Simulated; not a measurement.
# Br (omega type): how the settings move a single-point run

Aim: see which settings change the result for Br (omega type), by how much, and at what cost.

Computed with an electronic-structure code (reference: DFT, PBE, PAW with the program's default frozen-core files, scalar-relativistic, unless a step's input says otherwise).

### Step 1. The structure to begin with

Symmetry: P6/mmm, No. 191, hexagonal system. Conventional cell: a = 5.821 Å, b = 5.821 Å, c = 2.581 Å, α = 90.00°, β = 90.00°, γ = 120.00°. Br (site symmetry 6/mmm) is surrounded by 2 Br at 2.58 Å. Br (site symmetry -6m2) is surrounded by 2 Br at 2.58 Å.

As a file:

```
CELL_PARAMETERS angstrom
5.82054 0.00000 0.00000
-2.91027 5.04074 0.00000
0.00000 0.00000 2.58090
ATOMIC_POSITIONS crystal
Br 0.00000 0.00000 0.00000
Br 0.33333 0.66667 0.50000
Br 0.66667 0.33333 0.50000
```

### Step 2. Reference

input.yaml

```yaml
crystal:
  lattice:
    - [5.820541803, 0.0, 0.0]
    - [-2.9102709015, 5.0407370652, 0.0]
    - [0.0, 0.0, 2.5809045131]
  atoms:
    - { symbol: Br, position: [0.0, 0.0, 0.0] }
    - { symbol: Br, position: [0.3333333333, 0.6666666667, 0.5] }
    - { symbol: Br, position: [0.6666666667, 0.3333333333, 0.5] }
kpoints:
  mp_grid: { grid: [8, 8, 10] }
scf:
  occupations: { method: fermi_dirac, width: 0.1 }
hamiltonian:
  xc: pbe
  pseudopotentials: { kind: paw }
output:
  forces: true
  stress: true
  eigenvalues: true
  populations: true
```

Started as:

```bash
$ dft run input.yaml --threads 1 --pin off --max-ram 3072MiB --backend cpu --events-out ev --progress --plain --runs-dir out
```

From the output:

```text
[...]
Basis set: ecut = 420 eV, 1485 PW (Γ), exchange–correlation on 80×80×36 points (8 copies of the dense FFT grid, shifted against one another)
[...]
k-points: 60 of 640
[...]
SCF iter   1: F=—  HF=-8348.643335 eV  |F-HF|=—  |Δ(HF+E_count)|=         —  Δρ=1.01e-2  dr2=1.33e-1  ethr=1.77e-3  ⟨swp⟩=6.8  Hψ=5643  notcnv=0
preconditioner: auto → Kerker (q_TF=auto, 2.203 Å⁻¹)  [metal: Δε(μ)=0.020 eV  Ē_g=12.129 eV  σ=0.100 eV  W_gap=0.05  n_scr=12 (ndim 8)  ℏωp=19.6 eV  f_vac=0.000  D(μ)=3.34/eV (n_scr^D=32)]
SCF iter   2: F=—  HF=-8348.625725 eV  |F-HF|=—  |Δ(HF+E_count)|=   1.76e-2  Δρ=4.78e-3  dr2=3.24e-2  ethr=6.31e-4  ⟨swp⟩=1.0  Hψ=1381  notcnv=0
[...]
SCF iter   6: F=—  HF=-8348.619985 eV  |F-HF|=—  |Δ(HF+E_count)|=   1.32e-6  Δρ=3.44e-5  dr2=1.81e-6  ethr=8.14e-8  ⟨swp⟩=1.1  Hψ=893  notcnv=0
SCF iter   7: F=-8348.619985 eV  HF=-8348.619985 eV  |F-HF|=1.78e-8  |Δ(HF+E_count)|=   7.48e-8  Δρ=5.18e-6  dr2=3.92e-8  ethr=4.76e-10  ⟨swp⟩=5.9  Hψ=5063  notcnv=0
[...]
SCF converged after 7 iterations
Free energy (F): -8348.619985 eV
[...]
E sigma→0 (E₀):  -8348.559416 eV
[...]
Fermi energy:    4.574486 eV
[...]
  P = ⅓ Tr σ = 6.1289 GPa (61.289 kbar)
[...]
```

Wall time 4.7 s (1 thread of Arm Neoverse V1, shared host); peak memory 0.33 GiB.

### Step 3. Changing settings: xc revpbe, ecutwfc 18.4 Ry, ecutrho_ratio 6

input.yaml: that of step 2 with these lines changed.

```diff
@@ -14,3 +14,3 @@
 hamiltonian:
-  xc: pbe
+  xc: revpbe
   pseudopotentials: { kind: paw }
@@ -21 +21,4 @@
   populations: true
+basis:
+  ecutwfc: "18.4 Ry"
+  ecutrho_ratio: 6
```

Started as:

```bash
$ dft run input.yaml --threads 1 --pin off --max-ram 3072MiB --backend cpu --events-out ev --progress --plain --runs-dir out
```

What it wrote (excerpt; [...] marks lines left out):

```text
Warning: basis.ecutwfc = 250.34475346308957 eV is below the records' recommended 420 eV, and the density's cutoff is lower with it unless basis.ecutrho_ratio is high enough to keep the records' density cutoff: compare with a run at a higher cutoff
Warning: basis.ecutrho_ratio = 6 (ecutrho = 1502.0685207785375 eV) is below the records' recommended 1680 eV
[...]
Pseudopotentials: kind: paw
Pseudopotential: Br, paw, valence charge 7, recommended cutoff 420 eV (normal)
Functional definition: revPBE
[...]
Crystal: 3 atoms, lattice volume = 75.723 Å³
Basis set: ecut = 250.34475346308957 eV, 685 PW (Γ), exchange–correlation on 80×80×36 points (8 copies of the dense FFT grid, shifted against one another)
Bands: 15, of which v1, the nominal top of the filled ones, is band 11 counted from 1 (10 counted from 0)
Symmetry: 24 space group operations
Space group: P6/mmm (ITA 191), of the structure as read, at distance tolerance 4.2e-5 Å
k-points: 60 of 640
[...]
SCF iter   1: F=—  HF=-8361.255241 eV  |F-HF|=—  |Δ(HF+E_count)|=         —  Δρ=1.01e-2  dr2=1.24e-1  ethr=1.77e-3  ⟨swp⟩=6.7  Hψ=5377  notcnv=0
[...]
SCF iter   7: F=-8361.238247 eV  HF=-8361.238247 eV  |F-HF|=7.23e-9  |Δ(HF+E_count)|=   3.08e-7  Δρ=4.40e-6  dr2=2.53e-8  ethr=4.76e-10  ⟨swp⟩=7.3  Hψ=4901  notcnv=0
[...]
SCF converged after 7 iterations
Free energy (F): -8361.238247 eV
[...]
E sigma→0 (E₀):  -8361.177122 eV
Entropy (-TS):   -0.122249 eV (-40.750 meV/atom)
Fermi energy:    4.637881 eV
[...]
--- Forces (eV/Å), atoms counted from 1 ---
  atom   1  Br     0.00000000    -0.00000000     0.00000000
  atom   2  Br    -0.00000000     0.00000000     0.00000000
  atom   3  Br     0.00000000    -0.00000000     0.00000000
[...]
--- Stress (GPa, compression-positive) ---
        7.803251      -0.000000       0.000000
       -0.000000       7.803251      -0.000000
        0.000000      -0.000000       7.858126
  P = ⅓ Tr σ = 7.8215 GPa (78.215 kbar)
--- Band table (eV; the first three rows and the last of 60) ---
  k-point 0: bands = ["-11.5050", "-10.5753", "-10.3409", "0.7106", "0.7106", "0.9365", "0.9365", "3.9627", "3.9627", "8.1894", "8.6845", "8.8617", "11.3619", "16.1357", "16.1357"]
[...]
--- Löwdin populations: 3 sites ---
  site symbol       q [e]
     0     Br      7.0285
     1     Br      6.9325
     2     Br      6.9325
  spilling = 0.005069 (of n_electrons = 21.000000)
```

Run time: 2.7 s. Hardware: 1 thread of Arm Neoverse V1, shared host; peak memory 0.3 GiB.

After a change of functional the difference of the totals has no physical meaning; the pressure goes from 6.1 to 7.8 GPa. The cutoff changed too. The cutoff is under what these potentials recommend, as the log warns, so basis error is mixed in. Cost: 2.7 s against 4.7 s.

### Step 4. Changing settings: dispersion d3bj

input.yaml: that of step 2 with these lines changed.

```diff
@@ -16,2 +16,3 @@
   pseudopotentials: { kind: paw }
+  dispersion: d3bj
 output:
```

Started as:

```bash
$ dft run input.yaml --threads 1 --pin off --max-ram 3072MiB --backend cpu --events-out ev --progress --plain --runs-dir out
```

What it wrote (excerpt; [...] marks lines left out):

```text
[...]
Pseudopotentials: kind: paw
Pseudopotential: Br, paw, valence charge 7, recommended cutoff 420 eV (normal)
Functional definition: PBE
[...]
Crystal: 3 atoms, lattice volume = 75.723 Å³
Basis set: ecut = 420 eV, 1485 PW (Γ), exchange–correlation on 80×80×36 points (8 copies of the dense FFT grid, shifted against one another)
Bands: 15, of which v1, the nominal top of the filled ones, is band 11 counted from 1 (10 counted from 0)
Symmetry: 24 space group operations
Space group: P6/mmm (ITA 191), of the structure as read, at distance tolerance 4.2e-5 Å
k-points: 60 of 640
[...]
SCF iter   1: F=—  HF=-8349.523350 eV  |F-HF|=—  |Δ(HF+E_count)|=         —  Δρ=1.01e-2  dr2=1.33e-1  ethr=1.77e-3  ⟨swp⟩=6.8  Hψ=5643  notcnv=0
[...]
SCF iter   7: F=-8349.500000 eV  HF=-8349.500000 eV  |F-HF|=1.78e-8  |Δ(HF+E_count)|=   7.48e-8  Δρ=5.18e-6  dr2=3.92e-8  ethr=4.76e-10  ⟨swp⟩=5.9  Hψ=5063  notcnv=0
[...]
SCF converged after 7 iterations
Free energy (F): -8349.500000 eV
[...]
E sigma→0 (E₀):  -8349.439431 eV
Entropy (-TS):   -0.121138 eV (-40.379 meV/atom)
Fermi energy:    4.574486 eV
[...]
--- Forces (eV/Å), atoms counted from 1 ---
  atom   1  Br     0.00000000     0.00000000     0.00000000
  atom   2  Br    -0.00000000     0.00000000     0.00000000
  atom   3  Br     0.00000000    -0.00000000     0.00000000
[...]
--- Stress (GPa, compression-positive) ---
        4.086072      -0.000000       0.000000
       -0.000000       4.086072      -0.000000
       -0.000000      -0.000000       4.427284
  P = ⅓ Tr σ = 4.1998 GPa (41.998 kbar)
--- Band table (eV; the first three rows and the last of 60) ---
  k-point 0: bands = ["-11.6205", "-10.7181", "-10.5242", "0.6157", "0.6157", "0.8422", "0.8422", "3.9153", "3.9153", "8.1144", "8.6167", "8.7985", "11.1030", "15.9974", "15.9974"]
[...]
--- Löwdin populations: 3 sites ---
  site symbol       q [e]
     0     Br      7.0280
     1     Br      6.9313
     2     Br      6.9313
  spilling = 0.005206 (of n_electrons = 21.000000)
```

It took 4.7 s on 1 thread of Arm Neoverse V1, shared host; peak memory 0.33 GiB.

The energy moves by -293.3 meV/atom, nearly all of it the dispersion term itself (-293.3 meV/atom); that offset belongs to the model and is no gain or loss of stability; the pressure goes from 6.1 to 4.2 GPa.

### Step 5. Comparison

```
                                           run     ending                                     energy change  pressure (GPa)  gap (eV)  force (eV/Å)  cycles   time
                                     reference  converged                                                 0             6.1      0.00          0.00       7  4.7 s
1: xc revpbe, ecutwfc 18.4 Ry, ecutrho_ratio 6  converged                                    not comparable             7.8      0.00          0.00       7  2.7 s
                            2: dispersion d3bj  converged  -293.3 meV/atom (offset of the dispersion model)             4.2      0.00          0.00       7  4.7 s
```

Residual by cycle in the longest SCF loop of each run; runs are numbered as in the table. The quantity is the density residual dr2, in eV.

```
cycle  reference   run 1   run 2
    1      0.133   0.124   0.133
    2     0.0324  0.0325  0.0324
    3     2.8e-4  3.5e-4  2.8e-4
    4     9.1e-5  5.9e-5  9.1e-5
    5     1.7e-5  1.0e-5  1.7e-5
    6     1.8e-6  9.1e-7  1.8e-6
    7     3.9e-8  2.5e-8  3.9e-8
```

**Reading.** Run 1 ran under the cutoff that the potentials recommend, as the log warns, so basis error is mixed into its values.
